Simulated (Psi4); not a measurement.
# InH2O (SMILES [OH][InH]) at UB3LYP/def2-SVP (density fitting with def2-universal-jkfit, core potential, sweep point 3), part 2 of 2

Psi4 1.11. The steps go on from the part before.

**3. The quartet, same level**

Input file job.py:

```python
import psi4

psi4.set_memory('1600 MB')
psi4.set_num_threads(1)
psi4.set_output_file('output.dat', False)

molecule = psi4.geometry("""
0 4
O     -0.56389428    -1.92865448     0.55746921
In     1.06561656     1.41086952    -0.16724076
H      0.44748715    -3.07911975     1.52897741
H     -0.84414066     3.48276525    -1.95775627
units au
symmetry c1
""")

options = {'basis': 'def2-SVP', 'reference': 'uks', 'puream': True, 'scf_type': 'df', 'dft_radial_points': 99, 'dft_spherical_points': 590, 'df_basis_scf': 'def2-universal-jkfit', 'maxiter': 150}
psi4.set_options(options)

E, wfn = psi4.energy("b3lyp", molecule=molecule, return_wfn=True)
print(f'total energy {E:.8f} hartree = {E * 27.211386:.5f} eV')
```

Command:

```console
$ python job.py
```

output.dat:

```text
Psi4 1.11 release

   => Loading Basis Set <=

    Name: DEF2-SVP
    Role: ORBITAL
    Keyword: BASIS

    !!!  WARNING: ECP capability is in beta. Please check occupations closely.  !!!

         ---------------------------------------------------------
                                   SCF
                              UKS Reference
                        1 Threads,   1525 MiB Core
         ---------------------------------------------------------

  ==> Geometry <==

    Molecular point group: c1
    Full point group: C1

    Geometry (in Bohr), charge = 0, multiplicity = 4:

       Center              X                  Y                   Z               Mass
    ------------   -----------------  -----------------  -----------------  -----------------
         O           -1.414247897636    -2.919310703417     0.638213434521    15.994914619570
         IN           0.215262942364     0.420213296583    -0.086496535479   114.903878776000
         H           -0.402866467636    -4.069775973417     1.609721634521     1.007825032230
         H           -1.694494277636     2.492109026583    -1.877012045479     1.007825032230

  Running in c1 symmetry.

  Rotational constants: A =      5.28917  B =      0.27107  C =      0.25785 [cm^-1]
  Rotational constants: A = 158565.23270  B =   8126.37031  C =   7730.20222 [MHz]
  Nuclear repulsion =   60.887027802252767

  Charge       = 0
  Multiplicity = 4
  Electrons    = 31
  Nalpha       = 17
  Nbeta        = 14

  ==> Algorithm <==

  SCF Algorithm Type is DF.
  DIIS enabled.
  MOM disabled.
  Fractional occupation disabled.
  Guess Type is SAD.
  Energy threshold   = 1.00e-06
  Density threshold  = 1.00e-06
  Integral threshold = 1.00e-12

  ==> Primary Basis <==

  Basis Set: DEF2-SVP
    Blend: DEF2-SVP
    Number of shells: 22
    Number of basis functions: 50
    Number of Cartesian functions: 53
    Spherical Harmonics?: true
    Max angular momentum: 2

  Core potential: DEF2-SVP
    Number of shells: 4
    Number of ECP primitives: 18
    Number of ECP core electrons: 28
    Max angular momentum: 3

  ==> DFT Potential <==

   => LibXC <=

    Version 7.1.2

   => Composite Functional: B3LYP <=

    B3LYP Hyb-GGA Exchange-Correlation Functional

    Deriv               =              1
    GGA                 =           TRUE
    Meta                =          FALSE

    Exchange Hybrid     =           TRUE
    MP2 Hybrid          =          FALSE

   => Exchange Functionals <=

    0.0800   Slater exchange
    0.7200         Becke 88

   => Exact (HF) Exchange <=

    0.2000               HF

   => Correlation Functionals <=

    0.1900   Vosko, Wilk & Nusair (VWN5_RPA)
    0.8100   Lee, Yang & Parr

   => LibXC Density Thresholds  <==

    XC_HYB_GGA_XC_B3LYP:  1.00E-15

   => Molecular Quadrature <=

    Radial Scheme          =       TREUTLER
    Pruning Scheme         =           NONE
    Nuclear Scheme         =       TREUTLER

    Blocking Scheme        =         OCTREE
    BS radius alpha        =              1
    Pruning alpha          =              1
    Radial Points          =             99
    Spherical Points       =            590
    Total Points           =         223391
    Total Blocks           =           1693
    Max Points             =            256
    Max Functions          =             50
    Weights Tolerance      =       1.00E-15

   => Loading Basis Set <=

    Name: DEF2-UNIVERSAL-JKFIT
    Role: JKFIT
    Keyword: DF_BASIS_SCF

  ==> Integral Setup <==

  DFHelper Memory: AOs need 0.008 GiB; user supplied 0.845 GiB.
  SCF_SUBTYPE=INCORE selected. In-core MEM_DF algorithm will be used.
  Using in-core AOs.

  ==> MemDFJK: Density-Fitted J/K Matrices <==

    J tasked:                   Yes
    K tasked:                   Yes
    wK tasked:                   No
    Memory [MiB]:               865
    Algorithm:                 Core
    Schwarz Cutoff:           1E-12
    Mask sparsity (%):       0.0000
    Fitting Condition:        1E-10

   => Auxiliary Basis Set <=

  Basis Set: DEF2-UNIVERSAL-JKFIT
    Blend: DEF2-UNIVERSAL-JKFIT
    Number of shells: 83
    Number of basis functions: 331
    Number of Cartesian functions: 442
    Spherical Harmonics?: true
    Max angular momentum: 5

  Cached 100.0% of DFT collocation blocks in 0.272 [GiB].

  Minimum eigenvalue in the overlap matrix is 3.5303595185E-02.
  Reciprocal condition number of the overlap matrix is 9.1765930285E-03.
    Using symmetric orthogonalization.

  ==> Pre-Iterations <==

  SCF Guess: Superposition of Atomic Densities via on-the-fly atomic UHF (no occupation information).

   -------------------------
    Irrep   Nso     Nmo
   -------------------------
     A         50      50
   -------------------------
    Total      50      50
   -------------------------

  ==> Iterations <==

                           Total Energy        Delta E     RMS |[F,P]|

   @DF-UKS iter SAD:  -265.32624724028574   -2.65326e+02   0.00000e+00
   @DF-UKS iter   1:  -266.05576743251618   -7.29520e-01   1.57221e-02 DIIS/ADIIS
   @DF-UKS iter   2:  -262.32894202761821    3.72683e+00   4.38994e-02 DIIS/ADIIS
   @DF-UKS iter   3:  -266.31520420268311   -3.98626e+00   5.27449e-03 DIIS/ADIIS
   @DF-UKS iter   4:  -266.31720045761500   -1.99625e-03   4.42776e-03 DIIS/ADIIS
   @DF-UKS iter   5:  -266.34236827959734   -2.51678e-02   1.99439e-03 DIIS/ADIIS
   @DF-UKS iter   6:  -266.34781780729560   -5.44953e-03   4.31079e-04 DIIS/ADIIS
   @DF-UKS iter   7:  -266.34816790913908   -3.50102e-04   8.32057e-05 DIIS
   @DF-UKS iter   8:  -266.34817712643564   -9.21730e-06   1.09769e-04 DIIS/ADIIS
   @DF-UKS iter   9:  -266.34819791812191   -2.07917e-05   3.49690e-05 DIIS
   @DF-UKS iter  10:  -266.34819993467096   -2.01655e-06   8.83139e-06 DIIS
   @DF-UKS iter  11:  -266.34820014117275   -2.06502e-07   1.55520e-06 DIIS
   @DF-UKS iter  12:  -266.34820019075613   -4.95834e-08   1.53349e-06 DIIS
   @DF-UKS iter  13:  -266.34820018026409    1.04920e-08   1.52093e-06 DIIS
   @DF-UKS iter  14:  -266.34819982911449    3.51150e-07   6.98939e-07 DIIS
  Energy and wave function converged.

  ==> Post-Iterations <==

   Electrons on quadrature grid:
      Nalpha   =   16.9999998362 ; deviation = -1.638e-07
      Nbeta    =   13.9999998233 ; deviation = -1.767e-07
      Ntotal   =   30.9999996594 ; deviation = -3.406e-07

   @Spin Contamination Metric:   9.283575887E-03
   @S^2 Expected:                3.750000000E+00
   @S^2 Observed:                3.759283576E+00
   @S   Expected:                1.500000000E+00
   @S   Observed:                1.500000000E+00

    Orbital Energies [Eh]
    ---------------------

    Alpha Occupied:

       1A    -19.213265     2A     -4.676571     3A     -3.082804
       4A     -3.079723     5A     -3.072304     6A     -1.040545
       7A     -0.780738     8A     -0.772527     9A     -0.764033
      10A     -0.761430    11A     -0.760343    12A     -0.536249
      13A     -0.454896    14A     -0.416963    15A     -0.377769
      16A     -0.234449    17A     -0.116836

    Alpha Virtual:

      18A     -0.019964    19A      0.027639    20A      0.080719
      21A      0.125257    22A      0.169559    23A      0.169800
      24A      0.218039    25A      0.304783    26A      0.323190
      27A      0.357324    28A      0.402108    29A      0.466954
      30A      0.608746    31A      0.624430    32A      0.931178
      33A      0.943059    34A      1.034597    35A      1.223268
      36A      1.402633    37A      1.420976    38A      1.451084
      39A      1.567471    40A      1.759778    41A      2.166258
      42A      2.560695    43A      2.618173    44A      2.875462
      45A      2.909925    46A      3.642591    47A     15.862983
      48A     16.013947    49A     16.550556    50A     60.879124

    Beta Occupied:

       1A    -19.194151     2A     -4.671601     3A     -3.078811
       4A     -3.075495     5A     -3.066703     6A     -0.992150
       7A     -0.770909     8A     -0.763849     9A     -0.757059
      10A     -0.753095    11A     -0.752657    12A     -0.512277
      13A     -0.362661    14A     -0.351722

    Beta Virtual:

      15A     -0.264329    16A     -0.113679    17A     -0.030653
      18A     -0.002675    19A      0.059977    20A      0.096717
      21A      0.143772    22A      0.193550    23A      0.197061
      24A      0.241087    25A      0.348636    26A      0.355566
      27A      0.392932    28A      0.439759    29A      0.503628
      30A      0.618383    31A      0.688853    32A      0.959695
      33A      0.984911    34A      1.050745    35A      1.248915
      36A      1.410244    37A      1.505709    38A      1.527258
      39A      1.599230    40A      1.834193    41A      2.177942
      42A      2.618159    43A      2.677870    44A      2.921267
      45A      2.925168    46A      3.659510    47A     15.871711
      48A     16.020007    49A     16.556028    50A     60.867422

    Final Occupation by Irrep:
              A
    DOCC [    14 ]
    SOCC [     3 ]
    NA   [    17 ]
    NB   [    14 ]

  @DF-UKS Final Energy:  -266.34819982911449

   => Energetics <=

    Nuclear Repulsion Energy =             60.8870278022527671
    One-Electron Energy =                -560.2408230002290566
    Two-Electron Energy =                 254.1320256973427547
    DFT Exchange-Correlation Energy =     -21.1264303284809536
    Empirical Dispersion Energy =           0.0000000000000000
    VV10 Nonlocal Energy =                  0.0000000000000000
    Total Energy =                       -266.3481998291144919

  UHF NO Occupations:
  HONO-2 :   15  A 1.0000000
  HONO-1 :   16  A 1.0000000
  HONO-0 :   17  A 1.0000000
  LUNO+0 :   18  A 0.0037358
  LUNO+1 :   19  A 0.0003018
  LUNO+2 :   20  A 0.0001610
  LUNO+3 :   21  A 0.0001543

Computation Completed

Properties will be evaluated at   0.000000,   0.000000,   0.000000 [a0]

Properties computed using the SCF density matrix

 Multipole Moments:

 ------------------------------------------------------------------------------------
     Multipole            Electronic (a.u.)      Nuclear  (a.u.)        Total (a.u.)
 ------------------------------------------------------------------------------------

 L = 1.  Multiply by 2.5417464519 to convert [e a0] to [Debye]
 Dipole X            :          8.8325393           -8.8908221           -0.0582828
 Dipole Y            :         15.6922343          -16.1076733           -0.4154390
 Dipole Z            :         -2.8656575            3.0219898            0.1563323
 Magnitude           :                                                    0.4476899

 ------------------------------------------------------------------------------------

	total time  =         30 seconds =       0.50 minutes
```

Standard output:

```text
total energy -266.34819983 hartree = -7247.70368 eV
```

Run time: 36 s. Hardware: 1 thread of Intel Xeon at 2.50GHz (Skylake/Cascade Lake), shared host; peak memory 0.5 GiB.

**4. Summary of results**

What follows sums up all 2 parts.

At UB3LYP/def2-SVP (density fitting with def2-universal-jkfit, core potential, sweep point 3):

| quantity | value |
| --- | --- |
| doublet: total energy | -266.53488 Eh |
| doublet: dipole moment | 1.86 D |
| doublet: HOMO energy (highest over α and β) | -5.55 eV |
| doublet: LUMO energy (lowest over α and β) | -3.24 eV |
| doublet: ⟨S²⟩ | 0.755 |
| quartet: total energy | -266.34820 Eh |
| quartet: dipole moment | 1.14 D |
| quartet: HOMO energy (highest over α and β) | -3.18 eV |
| quartet: ⟨S²⟩ | 3.759 |
| vertical energy of the quartet above the doublet | 5.080 eV |

At this shape the quartet lies 5.08 eV (490 kJ/mol) above the doublet.
